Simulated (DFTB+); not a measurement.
# C4H6O3 (propylene carbonate) at DFTB2

Aim: the energy change on altering one bond length of C4H6O3 (propylene carbonate) at DFTB2, from 2 runs. 

Program for the calculation: DFTB+ 25.1.

7 further runs of the same task are left out: 7 set aside as unsound or not needed.

### Step 1. The system as given

The species is C4H6O3 (13 atoms), meant as a singlet with charge 0. SMILES: `CC1COC(=O)O1`. Geometry: relaxed at PBE0-D4/def2-TZVP.

Bond lengths: C1–C2 1.509 Å, C2–C3 1.528 Å, C3–O4 1.420 Å, O4–C5 1.349 Å, C5–O6 1.185 Å, C2–O7 1.430 Å, C5–O7 1.347 Å, C1–H8 1.093 Å, C1–H9 1.091 Å, C1–H10 1.093 Å, C2–H11 1.091 Å, C3–H12 1.090 Å, C3–H13 1.093 Å. Some angles: C1–C2–C3 114.3°, C1–C2–O7 110.2°, C3–C2–O7 102.0°, C2–C3–O4 103.5°, C3–O4–C5 109.6°, O4–C5–O6 124.7°, O4–C5–O7 110.3°, O6–C5–O7 125.0°, C2–O7–C5 110.1°, C1–C2–H11 110.9°.

### Step 2. Energy and forces at DFTB2

mol.gen

```
13 C
C O H
   1  1      0.058490     -1.558890      0.234860
   2  1      0.565740     -0.140640      0.328700
   3  1      0.432200      0.661070     -0.965550
   4  2     -0.757550      1.410230     -0.769380
   5  1     -1.068930      1.429610      0.543540
   6  2     -1.942820      2.072800      1.019840
   7  2     -0.246630      0.614460      1.231610
   8  3      0.710940     -2.148000     -0.414120
   9  3      0.040620     -2.024190      1.221140
  10  3     -0.952900     -1.580890     -0.178380
  11  3      1.585500     -0.116070      0.716570
  12  3      0.309690      0.029970     -1.846110
  13  3      1.265650      1.350530     -1.122710
```

dftb_in.hsd

```
# DFTB2 energy and gradient
Geometry = GenFormat {
  <<< "mol.gen"
}

Hamiltonian = DFTB {
  SCC = Yes
  SlaterKosterFiles = Type2FileNames {
    Prefix = "slakos/"
    Separator = ""
    Suffix = ".spl"
    LowerCaseTypeName = Yes
  }
  MaxAngularMomentum = {
    C = "p"
    O = "p"
    H = "s"
  }
  SCCTolerance = 1e-08
  MaxSCCIterations = 300
  Filling = Fermi {
    Temperature [K] = 300
  }
  SpinPolarisation = Colinear {
    UnpairedElectrons = 0
  }
  SpinConstants = {
    ShellResolvedSpin = No
    C = -0.023
    O = -0.028
    H = -0.072
  }
}

Analysis = {
  PrintForces = Yes
}

Options = {
  WriteResultsTag = Yes
}

ParserOptions = {
  ParserVersion = 14
}
```

Launch:

```bash
$ dftb+ > run.log
```

Log:

```text
|  DFTB+ development version (commit: a23bfb2)

Reading input file 'dftb_in.hsd'
Parser version: 14

--------------------------------------------------------------------------------
Reading SK-files:
./slakos/cc.spl
./slakos/co.spl
./slakos/ch.spl
./slakos/oo.spl
./slakos/oh.spl
./slakos/hh.spl
Done.

Processed input in HSD format written to 'dftb_pin.hsd'

Starting initialization...
--------------------------------------------------------------------------------
OpenMP threads:              1
Chosen random seed:          1190625226
Current stacksize:           unlimited
Mode:                        Static calculation
Self consistent charges:     Yes
SCC-tolerance:                 0.100000E-07
Max. scc iterations:                    300
Shell resolved Hubbard:      No
Spin polarisation:           Yes
Nr. of up electrons:            20.000000
Nr. of down electrons:          20.000000
Periodic boundaries:         No
Electronic solver:           Relatively robust
Mixer:                       Broyden mixer
Mixing parameter:                  0.200000
Nr. of chrg. vec. in memory:            300
Max. SCC-cycles:                        300
Electronic temperature:              0.950045E-03 H      0.258520E-01 eV
Initial charges:             Set automatically (system chrg:   0.000E+00)
Included shells:             C:  s, p
                             O:  s, p
                             H:  s
Spin coupling constants:     C   1(s)-1(s):  -0.230000E-01
                             C   1(s)-2(p):  -0.230000E-01
                             C   2(p)-1(s):  -0.230000E-01
                             C   2(p)-2(p):  -0.230000E-01
                             O   1(s)-1(s):  -0.280000E-01
                             O   1(s)-2(p):  -0.280000E-01
                             O   2(p)-1(s):  -0.280000E-01
                             O   2(p)-2(p):  -0.280000E-01
                             H   1(s)-1(s):  -0.720000E-01
Extra options:
                             Mulliken analysis
                             Force calculation
Force type                   original

--------------------------------------------------------------------------------

***  Geometry step: 0

 iSCC Total electronic   Diff electronic      SCC error
    1   -0.19577265E+02    0.00000000E+00    0.54750106E+00
    2   -0.19580109E+02   -0.19577265E+02    0.31465955E+00
    3   -0.19606746E+02   -0.28433570E-02    0.17090304E+00
    4   -0.19617013E+02   -0.26637735E-01    0.28188141E-01
    5   -0.19617211E+02   -0.10266605E-01    0.16518651E-01
    6   -0.19617324E+02   -0.19827395E-03    0.18512346E-02
    7   -0.19617326E+02   -0.11275012E-03    0.62563969E-03
    8   -0.19617326E+02   -0.16430789E-05    0.77195982E-03
    9   -0.19617326E+02   -0.12240574E-06    0.20043511E-03
   10   -0.19617326E+02   -0.15710954E-06    0.53014600E-04
   11   -0.19617326E+02   -0.94637649E-08    0.14905427E-04
   12   -0.19617326E+02   -0.40477133E-09    0.15901937E-05
   13   -0.19617326E+02   -0.85293550E-10    0.15816560E-06
   14   -0.19617326E+02   -0.91304742E-12    0.72840862E-07
   15   -0.19617326E+02   -0.10658141E-13    0.85645420E-08

Total Energy:                      -19.1020058741 H         -519.7920 eV
Extrapolated to 0K:                -19.1020058741 H         -519.7920 eV
Total Mermin free energy:          -19.1020058741 H         -519.7920 eV
Force related energy:              -19.1020058741 H         -519.7920 eV

--------------------------------------------------------------------------------
--------------------------------------------------------------------------------
SCC                                    +       0.02 ( 82.9%)       0.04 ( 88.9%)
--------------------------------------------------------------------------------
Missing                                +       0.00 ( 17.1%)       0.01 ( 11.1%)
Total                                  =       0.03 (100.0%)       0.05 (100.0%)
--------------------------------------------------------------------------------
```

detailed.out:

```text
Fermi distribution function

Calculation with static geometry

********************************************************************************
 iSCC Total electronic   Diff electronic      SCC error
   15   -0.19617326E+02   -0.10658141E-13    0.85645420E-08
********************************************************************************

 Total charge:    -0.00000000

 Atomic gross charges (e)
 Atom           Charge
    1      -0.21598331
    2       0.14846447
    3       0.05690839
    4      -0.30516812
    5       0.72981526
    6      -0.48334242
    7      -0.31620081
    8       0.06484188
    9       0.08364679
   10       0.07713325
   11       0.04895563
   12       0.05862403
   13       0.05230496

Nr. of electrons (up):     20.00000000
Atom populations (up)
 Atom       Population
    1       2.10799165
    2       1.92576777
    3       1.97154581
    4       3.15258406
    5       1.63509237
    6       3.24167121
    7       3.15810040
    8       0.46757906
    9       0.45817661
   10       0.46143338
   11       0.47552218
   12       0.47068798
   13       0.47384752

l-shell populations (up)
 Atom Sh.   l       Population
    1   1   0       0.62976847
    1   2   1       1.47822318
    2   1   0       0.58669909
    2   2   1       1.33906867
    3   1   0       0.60232033
    3   2   1       1.36922547
    4   1   0       0.85536493
    4   2   1       2.29721913
    5   1   0       0.48760893
    5   2   1       1.14748344
    6   1   0       0.86394769
    6   2   1       2.37772352
    7   1   0       0.85693087
    7   2   1       2.30116953
    8   1   0       0.46757906
    9   1   0       0.45817661
   10   1   0       0.46143338
   11   1   0       0.47552218
   12   1   0       0.47068798
   13   1   0       0.47384752

Orbital populations (up)
 Atom Sh.   l   m       Population  Label
    1   1   0   0       0.62976847  s
    1   2   1  -1       0.48283060  p_y
    1   2   1   0       0.49987802  p_z
    1   2   1   1       0.49551455  p_x
    2   1   0   0       0.58669909  s
    2   2   1  -1       0.44842856  p_y
    2   2   1   0       0.43445246  p_z
    2   2   1   1       0.45618765  p_x
    3   1   0   0       0.60232033  s
    3   2   1  -1       0.45982198  p_y
    3   2   1   0       0.48499386  p_z
    3   2   1   1       0.42440963  p_x
    4   1   0   0       0.85536493  s
    4   2   1  -1       0.85693457  p_y
    4   2   1   0       0.71671831  p_z
    4   2   1   1       0.72356625  p_x
    5   1   0   0       0.48760893  s
    5   2   1  -1       0.39853831  p_y
    5   2   1   0       0.35777275  p_z
    5   2   1   1       0.39117237  p_x
    6   1   0   0       0.86394769  s
    6   2   1  -1       0.74933023  p_y
    6   2   1   0       0.90336343  p_z
    6   2   1   1       0.72502986  p_x
    7   1   0   0       0.85693087  s
    7   2   1  -1       0.75307842  p_y
    7   2   1   0       0.80532931  p_z
    7   2   1   1       0.74276181  p_x
    8   1   0   0       0.46757906  s
    9   1   0   0       0.45817661  s
   10   1   0   0       0.46143338  s
   11   1   0   0       0.47552218  s
   12   1   0   0       0.47068798  s
   13   1   0   0       0.47384752  s

Nr. of electrons (down):     20.00000000
Atom populations (down)
 Atom       Population
    1       2.10799165
    2       1.92576777
    3       1.97154581
    4       3.15258406
    5       1.63509237
    6       3.24167121
    7       3.15810040
    8       0.46757906
    9       0.45817661
   10       0.46143338
   11       0.47552218
   12       0.47068798
   13       0.47384752

l-shell populations (down)
 Atom Sh.   l       Population
    1   1   0       0.62976847
    1   2   1       1.47822318
    2   1   0       0.58669909
    2   2   1       1.33906867
    3   1   0       0.60232033
    3   2   1       1.36922547
    4   1   0       0.85536493
    4   2   1       2.29721913
    5   1   0       0.48760893
    5   2   1       1.14748344
    6   1   0       0.86394769
    6   2   1       2.37772352
    7   1   0       0.85693087
    7   2   1       2.30116953
    8   1   0       0.46757906
    9   1   0       0.45817661
   10   1   0       0.46143338
   11   1   0       0.47552218
   12   1   0       0.47068798
   13   1   0       0.47384752

Orbital populations (down)
 Atom Sh.   l   m       Population  Label
    1   1   0   0       0.62976847  s
    1   2   1  -1       0.48283060  p_y
    1   2   1   0       0.49987802  p_z
    1   2   1   1       0.49551455  p_x
    2   1   0   0       0.58669909  s
    2   2   1  -1       0.44842856  p_y
    2   2   1   0       0.43445246  p_z
    2   2   1   1       0.45618765  p_x
    3   1   0   0       0.60232033  s
    3   2   1  -1       0.45982198  p_y
    3   2   1   0       0.48499386  p_z
    3   2   1   1       0.42440963  p_x
    4   1   0   0       0.85536493  s
    4   2   1  -1       0.85693457  p_y
    4   2   1   0       0.71671831  p_z
    4   2   1   1       0.72356625  p_x
    5   1   0   0       0.48760893  s
    5   2   1  -1       0.39853831  p_y
    5   2   1   0       0.35777275  p_z
    5   2   1   1       0.39117237  p_x
    6   1   0   0       0.86394769  s
    6   2   1  -1       0.74933023  p_y
    6   2   1   0       0.90336343  p_z
    6   2   1   1       0.72502986  p_x
    7   1   0   0       0.85693087  s
    7   2   1  -1       0.75307842  p_y
    7   2   1   0       0.80532931  p_z
    7   2   1   1       0.74276181  p_x
    8   1   0   0       0.46757906  s
    9   1   0   0       0.45817661  s
   10   1   0   0       0.46143338  s
   11   1   0   0       0.47552218  s
   12   1   0   0       0.47068798  s
   13   1   0   0       0.47384752  s

Spin  up
Fermi level:                        -0.0941569214 H           -2.5621 eV
Band energy:                        -9.5241154146 H         -259.1644 eV
TS:                                  0.0000000000 H            0.0000 eV
Band free energy (E-TS):            -9.5241154146 H         -259.1644 eV
Extrapolated E(0K):                 -9.5241154146 H         -259.1644 eV
Input / Output electrons (up):     20.0000000000     20.0000000000

Spin  down
Fermi level:                        -0.0941569214 H           -2.5621 eV
Band energy:                        -9.5241154146 H         -259.1644 eV
TS:                                  0.0000000000 H            0.0000 eV
Band free energy (E-TS):            -9.5241154146 H         -259.1644 eV
Extrapolated E(0K):                 -9.5241154146 H         -259.1644 eV
Input / Output electrons (down):     20.0000000000     20.0000000000

Energy H0:                         -19.6597203270 H         -534.9682 eV
Energy SCC:                          0.0423944535 H            1.1536 eV
Energy SPIN:                         0.0000000000 H            0.0000 eV
Total Electronic energy:           -19.6173258735 H         -533.8146 eV
Repulsive energy:                    0.5153199994 H           14.0226 eV
Total energy:                      -19.1020058741 H         -519.7920 eV
Extrapolated to 0:                 -19.1020058741 H         -519.7920 eV
Total Mermin free energy:          -19.1020058741 H         -519.7920 eV
Force related energy:              -19.1020058741 H         -519.7920 eV

Non-constrained calculation

SCC converged

Total Forces
    1      0.000929373070      0.000319776847     -0.002123327846
    2     -0.000634291746      0.001469044673     -0.016416874865
    3      0.002121231092     -0.015219152130      0.009487753416
    4     -0.007365277055      0.013400251973     -0.039656301644
    5     -0.004103162299      0.002179872044      0.002151583151
    6     -0.027346708390      0.020325861919      0.015304706609
    7      0.009850175586     -0.016389612103      0.039739365160
    8      0.001002105830     -0.002169951940     -0.001513870832
    9     -0.000155132594     -0.001424770829      0.002798302371
   10     -0.002254682979     -0.000553438839     -0.000603711713
   11      0.015821508745     -0.001932023461      0.004315037263
   12      0.001094196442     -0.006058763753     -0.010538945757
   13      0.011040664298      0.006052905596     -0.002943715313

Maximal derivative component:        0.397394E-01 au

Dipole moment:    1.32661826   -1.12166347   -0.71451282 au
Dipole moment:    3.37192754   -2.85098439   -1.81611057 Debye
```

Wall time 0.12 s (1 thread of AMD EPYC 7R43 (Zen 3), shared host).

[end of part 1 of 2]
